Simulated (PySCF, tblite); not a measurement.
# CH₃Cl₃NTa: geometry, vibrations, single-point energies

What do calculations give for the geometry, vibrations, single-point energies of CH₃Cl₃NTa (`C[N]=[Ta]([Cl])([Cl])[Cl]`)?

Computed with tblite 0.8.0 and PySCF 2.14.0 and routines of our own; the level stands in each step. Atoms count from 0.

5 further runs of the same task are left out: 5 for a known fault of the program.

## 1. The starting structure

9 atoms, charge 0, multiplicity 1; geometry from: start built from the parent or by distance geometry.

## 2. Optimising the geometry with GFN2-xTB

Job settings and geometry (Å):

```
{"job": {"kind": "relax", "xc": "GFN2-xTB", "basis": "xTB"}, "charge": 0, "multiplicity": 1}
Ta     0.024300    -0.001600    -1.442000
N     -0.011600     0.004700     0.320900
C      0.008700    -0.015300     1.752700
H      0.372800     0.957700     2.112500
H     -1.031000    -0.153600     2.134300
H      0.609200    -0.820300     2.121900
Cl     2.057000     0.023500    -2.349000
Cl    -1.004700     1.786300    -2.335700
Cl    -0.997400    -1.769300    -2.366100
```

On the command line:

```sh
OMP_NUM_THREADS=1 python redox_run.py task.json out
```

The driver reads the jobs from task.json and runs them one after another.

Output:

```text
step      E/eV     max force
  0    -609.08342    1.581
  1    -609.11394    0.833
  2    -609.12075    0.168
  3    -609.12166    0.098
  4    -609.12253    0.053
  5    -609.12273    0.045
  6    -609.12295    0.026
  7    -609.12301    0.017
  8    -609.12305    0.014
  9    -609.12307    0.018
 10    -609.12312    0.024
 11    -609.12317    0.031
 12    -609.12322    0.028
 13    -609.12327    0.020
 14    -609.12330    0.018
 15    -609.12332    0.011
 16    -609.12333    0.010
 17    -609.12333    0.005
```

Relaxation path:

```
step  energy from step 0 (eV)  largest force (eV/Å)
   0                   0.0000                1.5812
   1                  -0.0305                0.8334
   2                  -0.0373                0.1677
   3                  -0.0382                0.0981
   4                  -0.0391                0.0531
   5                  -0.0393                0.0453
   6                  -0.0395                0.0263
   7                  -0.0396                0.0168
   8                  -0.0396                0.0144
   9                  -0.0396                0.0181
  10                  -0.0397                0.0237
  11                  -0.0397                0.0309
  12                  -0.0398                0.0278
  13                  -0.0399                0.0203
  14                  -0.0399                0.0180
  15                  -0.0399                0.0109
  16                  -0.0399                0.0103
  17                  -0.0399                0.0055
```

Distances of close pairs at the start and the end, largest changes first:

```
   bond  before (Å)  after (Å)  change (Å)
  N1–C2       1.432      1.406      -0.026
  C2–H5       1.070      1.095      +0.025
  C2–H4       1.116      1.095      -0.021
 Ta0–N1       1.763      1.781      +0.018
Ta0–Cl6       2.226      2.238      +0.012
Ta0–Cl7       2.248      2.237      -0.011
  C2–H3       1.099      1.095      -0.005
Ta0–Cl8       2.241      2.237      -0.004
```

The end geometry stands in the next job.

## 3. Vibrational analysis with GFN2-xTB

Job settings and geometry (Å):

```
{"job": {"kind": "ir", "xc": "GFN2-xTB", "basis": "xTB"}, "charge": 0, "multiplicity": 1}
Ta     0.011460     0.005310    -1.442978
N      0.002088    -0.003146     0.338183
C     -0.007094    -0.006122     1.743843
H      0.375622     0.945275     2.127191
H     -1.026748    -0.148774     2.115994
H      0.621799    -0.816291     2.126790
Cl     2.059247     0.018411    -2.344785
Cl    -1.010940     1.779860    -2.343766
Cl    -0.998310    -1.762526    -2.370830
```

Output:

```text
mode    cm-1     km/mol
  1       8.8      0.00
  2      63.6      3.20
  3      63.8      3.27
  4      99.2      0.26
  5      99.5      0.29
  6     106.6      0.18
  7     224.2     73.26
  8     224.5     73.94
  9     303.4     13.18
 10     327.9     22.52
 11     328.1     22.66
 12     586.7     20.72
 13    1066.7      1.35
 14    1066.9      1.40
 15    1337.8      7.55
 16    1381.2      7.85
 17    1436.8      9.75
 18    1436.9      9.61
 19    2918.6     10.48
 20    2918.7     10.34
 21    2937.4     27.64
ZPE 113.270  H(298)-E 142.146  G(298)-E 16.033 kJ/mol  S 422.99 J/(mol K)
```

Which atoms move in the most intense modes:

```
cm⁻¹  km/mol                                   atoms
 224    73.3                                 N1 66 %
 224    73.9                                 N1 66 %
 303    13.2            Cl6 31 %, Cl8 31 %, Cl7 31 %
 328    22.5  Cl6 53 %, Cl8 16 %, Ta0 15 %, Cl7 11 %
 328    22.7            Cl7 42 %, Cl8 37 %, Ta0 15 %
 587    20.7              C2 56 %, N1 16 %, Ta0 13 %
2919    10.5                        H3 51 %, H5 39 %
2937    27.6               H4 33 %, H5 33 %, H3 32 %
```

## 4. Optimising the geometry at BP86-D3(BJ)/ma-def2-SVP

The job, as its differences from that of step 3:

```diff
@@ -1,2 +1,2 @@
-{"job": {"kind": "ir", "xc": "GFN2-xTB", "basis": "xTB"}, "charge": 0, "multiplicity": 1}
+{"job": {"xc": "BP86", "basis": "ma-def2-SVP", "d3": "d3bj", "grid": 1, "kind": "geom"}, "charge": 0, "multiplicity": 1}
 Ta     0.011460     0.005310    -1.442978
```

Output:

```text
step   0  E = -1532.28062389  max force = 0.032678
step   1  E = -1532.29391328  max force = 0.018556
step   2  E = -1532.29560403  max force = 0.004586
step   3  E = -1532.29575174  max force = 0.002233
step   4  E = -1532.29136046  max force = 0.025288
step   5  E = -1532.29498552  max force = 0.011846
step   6  E = -1532.29566944  max force = 0.005243
step   7  E = -1532.29566511  max force = 0.005676
step   8  E = -1532.29578381  max force = 0.001904
step   9  E = -1532.29586530  max force = 0.001348
step  10  E = -1532.29592942  max force = 0.000996
step  11  E = -1532.29595534  max force = 0.000518
step  12  E = -1532.29597666  max force = 0.000519
step  13  E = -1532.29598516  max force = 0.000599
step  14  E = -1532.29599418  max force = 0.000763
step  15  E = -1532.29599696  max force = 0.000946
step  16  E = -1532.29599801  max force = 0.001027
step  17  E = -1532.29599802  max force = 0.001063
step  18  E = -1532.29599789  max force = 0.001080
step  19  E = -1532.29599786  max force = 0.001089
step  20  E = -1532.29599779  max force = 0.001093
step  21  E = -1532.29599777  max force = 0.001095
step  22  E = -1532.29599775  max force = 0.001097
step  23  E = -1532.29599772  max force = 0.001099
step  24  E = -1532.29599770  max force = 0.001102
step  25  E = -1532.29599768  max force = 0.001104
step  26  E = -1532.29599765  max force = 0.001107
step  27  E = -1532.29599762  max force = 0.001108
step  28  E = -1532.29599760  max force = 0.001110
step  29  E = -1532.29599756  max force = 0.001113
step  30  E = -1532.29599753  max force = 0.001115
step  31  E = -1532.29599750  max force = 0.001117
step  32  E = -1532.29599747  max force = 0.001120
step  33  E = -1532.29599743  max force = 0.001121
step  34  E = -1532.29599740  max force = 0.001123
step  35  E = -1532.29599736  max force = 0.001125
step  36  E = -1532.29599732  max force = 0.001128
step  37  E = -1532.29599731  max force = 0.001130
step  38  E = -1532.29599727  max force = 0.001132
step  39  E = -1532.29599712  max force = 0.001134
step  40  E = -1532.29599709  max force = 0.001136
step  41  E = -1532.29599705  max force = 0.001137
step  42  E = -1532.29599701  max force = 0.001140
step  43  E = -1532.29599696  max force = 0.001141
step  44  E = -1532.29599692  max force = 0.001143
step  45  E = -1532.29599688  max force = 0.001145
optimisation not converged
```

Wall time 7.4 min (1 thread of Arm Neoverse V2, shared host).

Relaxation path: (not every step is listed) (the energy doesn't fall at every step)

```
step  energy from step 0 (eV)  largest force component (eV/Å)
   0                   0.0000                          1.6804
   1                  -0.3616                          0.9542
   2                  -0.4076                          0.2358
   3                  -0.4116                          0.1148
   4                  -0.2922                          1.3004
   5                  -0.3908                          0.6091
   6                  -0.4094                          0.2696
   7                  -0.4093                          0.2919
   8                  -0.4125                          0.0979
  11                  -0.4172                          0.0266
  14                  -0.4182                          0.0392
  17                  -0.4184                          0.0547
  20                  -0.4183                          0.0562
  23                  -0.4183                          0.0565
  26                  -0.4183                          0.0569
  29                  -0.4183                          0.0572
  32                  -0.4183                          0.0576
  35                  -0.4183                          0.0578
  38                  -0.4183                          0.0582
  40                  -0.4183                          0.0584
  41                  -0.4183                          0.0585
  42                  -0.4183                          0.0586
  43                  -0.4183                          0.0587
  44                  -0.4183                          0.0588
  45                  -0.4183                          0.0589
```

Close pairs (by a distance rule), those that changed most:

```
   bond  before (Å)  after (Å)  change (Å)
Ta0–Cl8       2.237      2.322      +0.085
Ta0–Cl6       2.238      2.322      +0.085
Ta0–Cl7       2.237      2.321      +0.084
  C2–H3       1.095      1.112      +0.018
  C2–H5       1.095      1.112      +0.017
  C2–H4       1.095      1.112      +0.017
  N1–C2       1.406      1.422      +0.017
 Ta0–N1       1.781      1.764      -0.017
```

The next job starts from the end point, and lists it.

The optimisation stopped before it met its thresholds, so this geometry is not quite a stationary point, and what follows inherits that.

```
                         at the end point                value
  point group (found at 0.08 Å tolerance)                   C3
rotational constants (GHz, main isotopes)  0.999, 0.993, 0.952
                        dipole moment (D)                 2.14
```

## 5. Single point (CH₃Cl₃NTa): B3LYP-D3(BJ)/ma-def2-SVP

Geometry: BP86-D3(BJ)/ma-def2-SVP.

Job settings and geometry (Å):

```
{"job": {"kind": "sp", "xc": "B3LYP", "basis": "ma-def2-SVP", "d3": "d3bj", "grid": 2}, "charge": 0, "multiplicity": 1}
Ta    -0.102443     0.000517    -1.544248
N      0.037924    -0.004922     0.214622
C      0.121613     0.000061     1.634624
H      0.519125     0.972056     2.001375
H     -0.882764    -0.155208     2.086042
H      0.792425    -0.811671     1.992672
Cl     2.084274     0.009257    -2.325516
Cl    -1.278638     1.938083    -2.045479
Cl    -1.275554    -1.934165    -2.068134
```

Output:

```text
coarse grid: 45544 points
cycle   1  E = -1531.4151993068  dE = -1.198e+01  |g| = 1.643e+00  |ddm| = 8.504e+00
cycle   2  E = -1530.4065121069  dE =  1.009e+00  |g| = 2.242e+00  |ddm| = 5.616e+00
cycle   3  E = -1532.0451242919  dE = -1.639e+00  |g| = 5.560e-01  |ddm| = 4.481e+00
cycle   4  E = -1532.0474206060  dE = -2.296e-03  |g| = 5.429e-01  |ddm| = 8.622e-01
cycle   5  E = -1532.1140439840  dE = -6.662e-02  |g| = 1.071e-01  |ddm| = 5.742e-01
cycle   6  E = -1532.1168015898  dE = -2.758e-03  |g| = 1.572e-02  |ddm| = 1.263e-01
cycle   7  E = -1532.1168527156  dE = -5.113e-05  |g| = 5.609e-03  |ddm| = 2.622e-02
cycle   8  E = -1532.1168611349  dE = -8.419e-06  |g| = 1.587e-03  |ddm| = 8.863e-03
final grid: 89112 points
cycle   9  E = -1532.1167676238  dE =  2.457e-06  |g| = 3.499e-03  |ddm| = 6.625e-03
cycle  10  E = -1532.1167441324  dE =  2.349e-05  |g| = 1.035e-02  |ddm| = 1.566e-02
cycle  11  E = -1532.1167701667  dE = -2.603e-05  |g| = 1.581e-03  |ddm| = 1.130e-02
cycle  12  E = -1532.1167708061  dE = -6.394e-07  |g| = 1.877e-04  |ddm| = 1.696e-03
cycle  13  E = -1532.1167708148  dE = -8.697e-09  |g| = 1.899e-05  |ddm| = 2.626e-04
converged SCF energy = -1532.1167708148
```

Run time: 11 s. Hardware: 1 thread of Arm Neoverse V2, shared host; peak memory 0.59 GiB.

Orbitals, density, ELF and potential are computed afterwards from the orbital file.

Frontier orbitals at B3LYP/ma-def2-SVP, with the share of their density that lies nearest to each atom:

```
orbital  energy (eV)                                      lies on
   HOMO        -7.91                  N1 49 %; Cl6 16 %; Ta0 12 %
   LUMO        -2.63  Ta0 64 %; Cl7, Cl8 about 12 % each; Cl6 7 %
```

ELF in a plane through or near 5 of the atoms.

Ten even steps from '0' (0.00) to '9' (1.00):
```
0000000000000000000000000000
0000000000000000000000000000
0000000000000000000000000000
0000000000000000000000000000
0000000000000000000000000000
0000001452000000000000000000
0000179999300110000000000000
0000489999501452000000000000
0000158998536884367520000000
0000013642485275764871000000
0000012531484275662871000000
0000002565347885356421110000
0000000121002431135777653100
0000000000000000478337875300
0000000000000003787555885300
0000000000000014788548874200
0000000000000002567776542000
0000000000000000234443210000
0000000000000000000000000000
0000000000000000000000000000
```
The map spans 9.5 Å across and 9.7 Å up, centred on the molecule. Atoms in the plane (x, y in Å): Ta0 (1.5, 0.0), N1 (-0.2, 0.0), C2 (-1.6, 0.0), H4 (-2.0, 1.0), Cl6 (2.2, -2.2).

On the surface of density 0.002 e/bohr³ the electrostatic potential runs from -0.32 V near Cl6 to 2.24 V near Ta0.

## 6. Single point (CH3Cl3NTa− (doublet)): B3LYP-D3(BJ)/ma-def2-SVP

Geometry: BP86-D3(BJ)/ma-def2-SVP, that of another charge or spin state.

The job, as its differences from that of step 5:

```diff
@@ -1,2 +1,2 @@
-{"job": {"kind": "sp", "xc": "B3LYP", "basis": "ma-def2-SVP", "d3": "d3bj", "grid": 2}, "charge": 0, "multiplicity": 1}
+{"job": {"kind": "sp", "xc": "B3LYP", "basis": "ma-def2-SVP", "d3": "d3bj", "grid": 2}, "charge": -1, "multiplicity": 2}
 Ta    -0.102443     0.000517    -1.544248
```

Output:

```text
final grid: 89112 points
cycle   1  E = -1531.6875417332  dE =  3.998e-01  |g| = 7.784e-01  |ddm| = 1.459e+01
cycle   2  E = -1522.8191795595  dE =  8.868e+00  |g| = 4.012e+00  |ddm| = 1.496e+01
cycle   3  E = -1531.7596921712  dE = -8.941e+00  |g| = 8.278e-01  |ddm| = 3.557e+00
cycle   4  E = -1532.0559251814  dE = -2.962e-01  |g| = 4.115e-01  |ddm| = 1.169e+00
cycle   5  E = -1532.1247162061  dE = -6.879e-02  |g| = 1.831e-01  |ddm| = 3.270e-01
cycle   6  E = -1532.1415114528  dE = -1.680e-02  |g| = 9.248e-02  |ddm| = 2.363e-01
cycle   7  E = -1532.1463164230  dE = -4.805e-03  |g| = 1.217e-02  |ddm| = 1.356e-01
cycle   8  E = -1532.1464073718  dE = -9.095e-05  |g| = 2.520e-03  |ddm| = 2.249e-02
cycle   9  E = -1532.1464137376  dE = -6.366e-06  |g| = 9.171e-04  |ddm| = 6.413e-03
cycle  10  E = -1532.1464150401  dE = -1.303e-06  |g| = 4.322e-04  |ddm| = 2.677e-03
cycle  11  E = -1532.1464155461  dE = -5.060e-07  |g| = 1.963e-04  |ddm| = 2.051e-03
cycle  12  E = -1532.1464156342  dE = -8.806e-08  |g| = 9.372e-05  |ddm| = 1.008e-03
cycle  13  E = -1532.1464156569  dE = -2.273e-08  |g| = 4.825e-05  |ddm| = 6.046e-04
cycle  14  E = -1532.1464156681  dE = -1.124e-08  |g| = 3.342e-05  |ddm| = 3.815e-04
cycle  15  E = -1532.1464156849  dE = -1.678e-08  |g| = 3.107e-05  |ddm| = 6.081e-04
cycle  16  E = -1532.1464156973  dE = -1.237e-08  |g| = 3.052e-05  |ddm| = 4.531e-04
cycle  17  E = -1532.1464157160  dE = -1.872e-08  |g| = 3.026e-05  |ddm| = 6.931e-04
cycle  18  E = -1532.1464157594  dE = -4.338e-08  |g| = 2.984e-05  |ddm| = 1.630e-03
cycle  19  E = -1532.1464158792  dE = -1.198e-07  |g| = 2.855e-05  |ddm| = 4.699e-03
cycle  20  E = -1532.1464162060  dE = -3.268e-07  |g| = 2.473e-05  |ddm| = 1.483e-02
cycle  21  E = -1532.1464164377  dE = -2.316e-07  |g| = 2.206e-05  |ddm| = 1.372e-02
cycle  22  E = -1532.1464164763  dE = -3.863e-08  |g| = 1.763e-05  |ddm| = 2.776e-03
cycle  23  E = -1532.1464166543  dE = -1.780e-07  |g| = 2.291e-05  |ddm| = 1.798e-02
cycle  24  E = -1532.1464167012  dE = -4.692e-08  |g| = 1.210e-05  |ddm| = 1.055e-02
cycle  25  E = -1532.1464167058  dE = -4.608e-09  |g| = 6.127e-06  |ddm| = 2.413e-03
converged SCF energy = -1532.1464167058
```

Wall time 2.1 min (1 thread of Arm Neoverse V2, shared host); peak memory 0.73 GiB.

(Continued in part 2 of 2.)
